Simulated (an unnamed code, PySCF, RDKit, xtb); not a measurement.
# BNH4S2: from the formula to a structure, part 2 of 2

Given the formula BNH4S2 and nothing else, which arrangement of the atoms is the most stable in the gas at 298.15 K, and what are its properties?

xtb, the unnamed code and PySCF; isolated molecules. The steps go on from the part before.

**13. Density, orbitals and dipole (PBE0/def2-TZVPD)**

input.yaml reads:

```yaml
crystal:
  periodic: [false, false, false]
  atoms:
    - symbol: B
      position_ang: [0.081200, 0.756138, -0.605342]
    - symbol: N
      position_ang: [-1.303099, 0.732745, -0.416897]
    - symbol: S
      position_ang: [0.841384, -0.549092, -1.658007]
    - symbol: S
      position_ang: [1.177113, 2.025849, 0.147441]
    - symbol: H
      position_ang: [-1.896752, 0.033579, -0.834252]
    - symbol: H
      position_ang: [-1.798984, 1.405334, 0.143802]
    - symbol: H
      position_ang: [2.117128, -0.132348, -1.553817]
    - symbol: H
      position_ang: [0.219822, 2.727327, 0.789495]
basis:
  gaussian:
    orbitals: def2-TZVPD
hamiltonian:
  xc: {name: PBE0}
output: {forces: true, orbitals: {seedname: orbitals}}
```

On the command line:

```bash
dft run input.yaml --threads 2 --pin off --max-ram 4350MiB --events-out events.jsonl --progress --plain --runs-dir runs
```

What it wrote (excerpt; [...] marks lines left out):

```text
Warning: RAYON_NUM_THREADS=2 ignored (pool sized by the plan → 2); use --threads N
Functional definition: PBE0
  name "PBE0"
[...]
1178 factors; their error is unknown
[...]
mean field -23896.48280756 eV, -878.1795455601 hartree, gradient 4.7e-5 eV, S^2 0.000000; 0 other end points of the search recorded, 0 dependent functions left out
[...]
reference -23896.48285941 eV, -878.1795474653 hartree; 24, 24 occupied and 178, 178 virtual orbitals, 1178 factors
[...]
Atom 3 at     1.177113     2.025849     0.147441 Å, force    -0.269302    -0.169606    -0.083077 eV/Å
Atom 4 at    -1.896752     0.033579    -0.834252 Å, force     0.047379     0.070375     0.044190 eV/Å
Atom 5 at    -1.798984     1.405334     0.143802 Å, force     0.049885    -0.063236    -0.053588 eV/Å
Atom 6 at     2.117128    -0.132348    -1.553817 Å, force    -0.135412    -0.021004     0.005996 eV/Å
Atom 7 at     0.219822     2.727327     0.789495 Å, force     0.099502    -0.083824    -0.074343 eV/Å
Dipole moment:    -0.442814     0.120587     0.151338 e Å
```

Run time: 5.4 s. Hardware: 2 threads of Intel Xeon at 2.70GHz, shared host.

**14. Frequencies after a tight-binding relaxation (GFN2-xTB)**

start.xyz reads:

```xyz
8
c989a
B      0.081200     0.756138    -0.605342
N     -1.303099     0.732745    -0.416897
S      0.841384    -0.549092    -1.658007
S      1.177113     2.025849     0.147441
H     -1.896752     0.033579    -0.834252
H     -1.798984     1.405334     0.143802
H      2.117128    -0.132348    -1.553817
H      0.219822     2.727327     0.789495
```

On the command line:

```bash
xtb start.xyz --gfn 2 --ohess tight
```

What it wrote (excerpt; [...] marks lines left out):

```text
[...]
         ::                     SUMMARY                     ::
         :::::::::::::::::::::::::::::::::::::::::::::::::::::
         :: total energy             -12.749618404275 Eh    ::
         :: gradient norm              0.000193455201 Eh/a0 ::
         :: HOMO-LUMO gap              4.843106172178 eV    ::
         ::.................................................::
         :: SCC energy               -12.847708131204 Eh    ::
         :: -> isotropic ES            0.047416578288 Eh    ::
         :: -> anisotropic ES          0.000998182873 Eh    ::
         :: -> anisotropic XC          0.004052440387 Eh    ::
         :: -> dispersion             -0.004708916106 Eh    ::
         :: repulsion energy           0.098089726929 Eh    ::
         :: add. restraining           0.000000000000 Eh    ::
         :: total charge              -0.000000000000 e     ::
         :::::::::::::::::::::::::::::::::::::::::::::::::::::
[...]
          | TOTAL ENERGY              -12.749618404275 Eh   |
          | TOTAL ENTHALPY            -12.694737834629 Eh   |
          | TOTAL FREE ENERGY         -12.731077864771 Eh   |
          | GRADIENT NORM               0.000193471924 Eh/α |
[...]
```

**15. Electronic excitations (TD-PBE0/def2-SVPD)**

An in-house driver calls PySCF's response routines at TD-PBE0/def2-SVPD; it has no typed input.

What it wrote:

```text
coarse grid: 7880 points
cycle   1  E = -877.7234037913  dE =  3.074e-01  |g| = 3.454e-01  |ddm| = 3.575e+00
cycle   2  E = -877.7188595008  dE =  4.544e-03  |g| = 3.995e-01  |ddm| = 8.064e-01
cycle   3  E = -877.7552614052  dE = -3.640e-02  |g| = 5.837e-02  |ddm| = 3.962e-01
cycle   4  E = -877.7561366660  dE = -8.753e-04  |g| = 1.626e-02  |ddm| = 9.061e-02
cycle   5  E = -877.7562089917  dE = -7.233e-05  |g| = 2.851e-03  |ddm| = 2.853e-02
cycle   6  E = -877.7562111080  dE = -2.116e-06  |g| = 8.654e-04  |ddm| = 6.514e-03
final grid: 67184 points
cycle   7  E = -877.8333721385  dE = -1.576e-05  |g| = 7.398e-03  |ddm| = 5.863e-02
cycle   8  E = -877.8333605179  dE =  1.162e-05  |g| = 1.014e-02  |ddm| = 1.901e-02
cycle   9  E = -877.8333857444  dE = -2.523e-05  |g| = 9.196e-04  |ddm| = 1.038e-02
cycle  10  E = -877.8333859663  dE = -2.219e-07  |g| = 8.925e-05  |ddm| = 1.381e-03
cycle  11  E = -877.8333859685  dE = -2.168e-09  |g| = 4.175e-05  |ddm| = 2.416e-04
cycle  12  E = -877.8333859690  dE = -5.375e-10  |g| = 1.229e-05  |ddm| = 8.790e-05
converged SCF energy = -877.8333859690

Static polarisability (au): isotropic 66.309, principal 51.179 68.688 79.060

Singlet excitations
state   eV       nm        f      main configurations
  1   5.6965    217.6   0.00000   H->L 0.88
  2   5.9635    207.9   0.00681   H-1->L 0.84, H->L+2 0.10
  3   6.4826    191.3   0.00361   H->L+2 0.76
  4   6.4963    190.9   0.19334   H->L+1 0.94
  5   6.7372    184.0   0.00099   H->L+3 0.61, H-1->L+3 0.14
  6   6.8530    180.9   0.01141   H-1->L+2 0.81
  7   6.8943    179.8   0.14381   H-1->L+1 0.94
  8   6.9651    178.0   0.00150   H-1->L+3 0.67, H->L+3 0.25

Triplet excitations (Tamm-Dancoff, eV): 5.3678 5.6231 5.7333
```

The roots found:

```tsv
excited state	energy (eV)	strength
1	5.697	0.0000
2	5.963	0.0068
3	6.483	0.0036
4	6.496	0.1933
5	6.737	0.0010
6	6.853	0.0114
7	6.894	0.1438
8	6.965	0.0015
```

**16. NMR shieldings (GIAO PBE0/pcSseg-1)**

An in-house driver calls PySCF's response routines at GIAO PBE0/pcSseg-1; it has no typed input.

What it wrote:

```text
coarse grid: 7880 points
cycle   1  E = -878.0162974013  dE =  3.414e-01  |g| = 3.619e-01  |ddm| = 2.514e+00
cycle   2  E = -878.0150120906  dE =  1.285e-03  |g| = 4.088e-01  |ddm| = 6.638e-01
cycle   3  E = -878.0503482124  dE = -3.534e-02  |g| = 6.107e-02  |ddm| = 3.091e-01
cycle   4  E = -878.0512423751  dE = -8.942e-04  |g| = 2.183e-02  |ddm| = 7.984e-02
cycle   5  E = -878.0513414376  dE = -9.906e-05  |g| = 2.148e-03  |ddm| = 2.185e-02
cycle   6  E = -878.0513420967  dE = -6.591e-07  |g| = 1.107e-03  |ddm| = 2.818e-03
final grid: 67184 points
cycle   7  E = -878.0744734513  dE = -1.638e-05  |g| = 7.365e-03  |ddm| = 2.170e-02
cycle   8  E = -878.0744627427  dE =  1.071e-05  |g| = 1.006e-02  |ddm| = 1.340e-02
cycle   9  E = -878.0744850688  dE = -2.233e-05  |g| = 8.090e-04  |ddm| = 7.750e-03
cycle  10  E = -878.0744852057  dE = -1.369e-07  |g| = 8.752e-05  |ddm| = 7.791e-04
cycle  11  E = -878.0744852070  dE = -1.384e-09  |g| = 4.603e-05  |ddm| = 1.330e-04
cycle  12  E = -878.0744852077  dE = -6.046e-10  |g| = 1.311e-05  |ddm| = 5.577e-05
converged SCF energy = -878.0744852077

GIAO shielding tensors (ppm)
atom      isotropic    diamagn.    paramagn.     s11        s22        s33       span
  0 B       60.380     194.495    -134.115     35.633     38.670    106.836     71.203
  1 N      175.401     317.551    -142.149    105.448    195.488    225.269    119.821
  2 S      621.016    1057.377    -436.361    514.913    602.164    745.971    231.059
  3 S      622.388    1057.185    -434.797    492.352    564.927    809.885    317.532
  4 H       28.206      31.059      -2.852     21.866     25.790     36.962     15.096
  5 H       28.414      31.207      -2.793     22.518     26.044     36.680     14.162
  6 H       29.683      29.814      -0.131     22.388     28.609     38.052     15.664
  7 H       29.667      30.244      -0.577     22.845     26.658     39.498     16.652
```

Isotropic shieldings, averaged over atoms that the bond graph makes equivalent (absolute, not shifts):

```tsv
atoms	shielding (ppm)
B1	60.4
N2	175.4
S3, S4	621.7
H5, H6	28.31
H7, H8	29.68
```

**17. The cation at the same geometry (PBE0/def2-TZVPD)**

input.yaml reads:

```yaml
crystal:
  periodic: [false, false, false]
  atoms:
    - {symbol: B, position_ang: [0.081200, 0.756138, -0.605342]}
    - {symbol: N, position_ang: [-1.303099, 0.732745, -0.416897]}
    - {symbol: S, position_ang: [0.841384, -0.549092, -1.658007]}
    - {symbol: S, position_ang: [1.177113, 2.025849, 0.147441]}
    - {symbol: H, position_ang: [-1.896752, 0.033579, -0.834252]}
    - {symbol: H, position_ang: [-1.798984, 1.405334, 0.143802]}
    - {symbol: H, position_ang: [2.117128, -0.132348, -1.553817]}
    - {symbol: H, position_ang: [0.219822, 2.727327, 0.789495]}
basis:
  gaussian: {orbitals: def2-TZVPD}
total_charge: 1
hamiltonian: {xc: {name: PBE0}}
magnetization: {spin_polarized: true, initial_magnetization: 1}
```

On the command line:

```bash
dft run input.yaml --threads 2 --pin off --max-ram 4350MiB --events-out events.jsonl --progress --plain --runs-dir runs
```

What it wrote (excerpt; [...] marks lines left out):

```text
Warning: RAYON_NUM_THREADS=2 ignored (pool sized by the plan → 2); use --threads N
Functional definition: PBE0
  name "PBE0"
[...]
1178 factors; their error is unknown
[...]
mean field -23887.22648397 eV, -877.8393819422 hartree, gradient 2.3e-5 eV, S^2 0.765348; 3 other end points of the search recorded, 0 dependent functions left out
reference -23887.22652324 eV, -877.8393833855 hartree; 24, 23 occupied and 178, 179 virtual orbitals, 1178 factors
Total energy: -23887.22652324 eV, -877.8393833855 hartree
```

Wall time 24 s (2 threads of Intel Xeon at 2.70GHz, shared host); peak memory 0.88 GiB.

Difference from the parent: 9.26 eV.

**18. The anion at the same geometry (PBE0/def2-TZVPD)**

input.yaml, as its differences from that of step 17:

```diff
@@ -13,4 +13,5 @@
   gaussian: {orbitals: def2-TZVPD}
-total_charge: 1
-hamiltonian: {xc: {name: PBE0}}
+total_charge: -1
 magnetization: {spin_polarized: true, initial_magnetization: 1}
+hamiltonian: {xc: pbe0}
+scf: {lower_state_search: off}
```

On the command line:

```bash
dft run input.yaml --threads 2 --pin off --max-ram 4350MiB --events-out events.jsonl --progress --plain --runs-dir runs
```

What it wrote (excerpt; [...] marks lines left out):

```text
Warning: RAYON_NUM_THREADS=2 ignored (pool sized by the plan → 2); use --threads N
Functional definition: PBE0
  name "PBE0"
[...]
1178 factors; their error is unknown
[...]
mean field -23896.02610633 eV, -878.1627620993 hartree, gradient 5.4e-6 eV, S^2 0.750246; 0 other end points of the search recorded, 0 dependent functions left out
reference -23896.02613414 eV, -878.1627631212 hartree; 25, 24 occupied and 177, 178 virtual orbitals, 1178 factors
Total energy: -23896.02613414 eV, -878.1627631212 hartree
Checks for a lower state left out: stability, starts, cluster_reference, orbital_swaps, neighbouring_geometries, increment
```

Run time: 6.6 s. Hardware: 2 threads of Intel Xeon at 2.70GHz, shared host; peak memory 0.58 GiB.

Parent less the species with the added electron: -0.46 eV. The extra electron isn't bound at this geometry, so the number measures the basis, not the molecule.

**19. The triplet at the same geometry (PBE0/def2-TZVPD)**

input.yaml, as its differences from that of step 18:

```diff
@@ -13,5 +13,3 @@
   gaussian: {orbitals: def2-TZVPD}
-total_charge: -1
-magnetization: {spin_polarized: true, initial_magnetization: 1}
-hamiltonian: {xc: pbe0}
-scf: {lower_state_search: off}
+magnetization: {spin_polarized: true, initial_magnetization: 2}
+hamiltonian: {xc: {name: PBE0}}
```

On the command line:

```bash
dft run input.yaml --threads 2 --pin off --max-ram 4350MiB --events-out events.jsonl --progress --plain --runs-dir runs
```

What it wrote (excerpt; [...] marks lines left out):

```text
Warning: RAYON_NUM_THREADS=2 ignored (pool sized by the plan → 2); use --threads N
Functional definition: PBE0
  name "PBE0"
[...]
1178 factors; their error is unknown
[...]
mean field -23891.19001892 eV, -877.9850391652 hartree, gradient 2.4e-5 eV, S^2 2.009024; 5 other end points of the search recorded, 0 dependent functions left out
reference -23891.19006506 eV, -877.9850408606 hartree; 25, 23 occupied and 177, 179 virtual orbitals, 1178 factors
Total energy: -23891.19006506 eV, -877.9850408606 hartree
```

Run time: 27 s. Hardware: 2 threads of Intel Xeon at 2.70GHz, shared host; peak memory 0.66 GiB.

It lies 5.29 eV above the singlet.

**20. Stability of the closed-shell solution (PBE0/def2-SVP)**

calc.py reads:

```python
from pyscf import gto, dft

system = gto.M(
    atom=[
    ('B', (0.081200, 0.756138, -0.605342)),
    ('N', (-1.303099, 0.732745, -0.416897)),
    ('S', (0.841384, -0.549092, -1.658007)),
    ('S', (1.177113, 2.025849, 0.147441)),
    ('H', (-1.896752, 0.033579, -0.834252)),
    ('H', (-1.798984, 1.405334, 0.143802)),
    ('H', (2.117128, -0.132348, -1.553817)),
    ('H', (0.219822, 2.727327, 0.789495)),
],
    charge=0,
    verbose=3,
    max_memory=3100,
    basis='def2-svp',
)

myscf = dft.RKS(system, xc='pbe0')
myscf = myscf.density_fit(auxbasis='def2-universal-jkfit')
myscf.grids.level = 3
myscf.max_cycle = 100
myscf.kernel()
if not myscf.converged:
    myscf = myscf.newton().run(myscf.mo_coeff, myscf.mo_occ)

e_final = myscf.e_tot
print('E = %.10f Eh' % e_final)
mo_i, mo_e, stable_i, stable_e = myscf.stability(internal=True, external=True, return_status=True)
print('stable: internal', stable_i, 'external', stable_e)
```

On the command line:

```bash
OMP_NUM_THREADS=2 python calc.py
```

What it wrote:

```text
converged SCF energy = -877.813104670474
E = -877.8131046705 Eh
<class 'pyscf.df.df_jk.DFRKS'> wavefunction is stable in the internal stability analysis
<class 'pyscf.df.df_jk.DFRKS'> wavefunction is stable in the real -> complex stability analysis
<class 'pyscf.df.df_jk.DFRKS'> wavefunction is stable in the RHF/RKS -> UHF/UKS stability analysis
stable: internal True external True
```

**21. Results**

What follows sums up all 2 parts.

```
                                                        quantity                                                                                value
                                          lowest structure found                                                                  NB(S)S, singlet, Cs
                                                   next finalist                                             NBSS, singlet, 24.3 kcal/mol higher in G
                       share at equilibrium, among the finalists                                                                              100.0 %
                                                          funnel  93 starts, 67 minima at GFN2-xTB, 10 screening runs, 1 rescued, 3 relaxed, 3 ranked
harmonic wavenumbers, lowest and highest (B3LYP-D3(BJ)/6-311G**)                                                                     39 and 3697 cm⁻¹
                             rotational constants, same geometry                                                        0.2104, 0.09984, 0.06771 cm⁻¹
                                 dipole moment (PBE0/def2-TZVPD)                                                                               2.32 D
                                   HOMO energy (PBE0/def2-TZVPD)                                                                             -7.23 eV
                                   LUMO energy (PBE0/def2-TZVPD)                                                                             -0.47 eV
                                 HOMO–LUMO gap (PBE0/def2-TZVPD)                                                                              6.76 eV
                           lowest excitation (TD-PBE0/def2-SVPD)                                                                  5.70 eV (f = 0.000)
                    strongest of the states computed, same level                                                                  6.50 eV (f = 0.193)
             lowest triplet excitation, same level, Tamm-Dancoff                                                                              5.37 eV
                                      vertical ionisation energy                                                                              9.26 eV
                                      vertical electron affinity                                   -0.46 eV (unbound: the value depends on the basis)
                                   vertical triplet less singlet                                                                             +5.29 eV
```

What this shows: `NB(S)S` comes out lowest. Among the finalists first place is clear (24.3 kcal/mol); structures outside the list aren't covered. GFN2-xTB, HF/STO-3G, r2SCAN-D4/def2-SVP, B3LYP-D3(BJ)/6-311G**, HF/def2-TZVP and MP2/def2-TZVP already put its bonding pattern lowest among the structures in one piece. The search is not exhaustive (a finite list of starts, one conformer a finalist), so a lower isomer can't be ruled out. Patterns outside the rules of the enumeration were met only by chance. The lowest isomer need not be the one that is made and kept in a bottle, which depends on barriers.
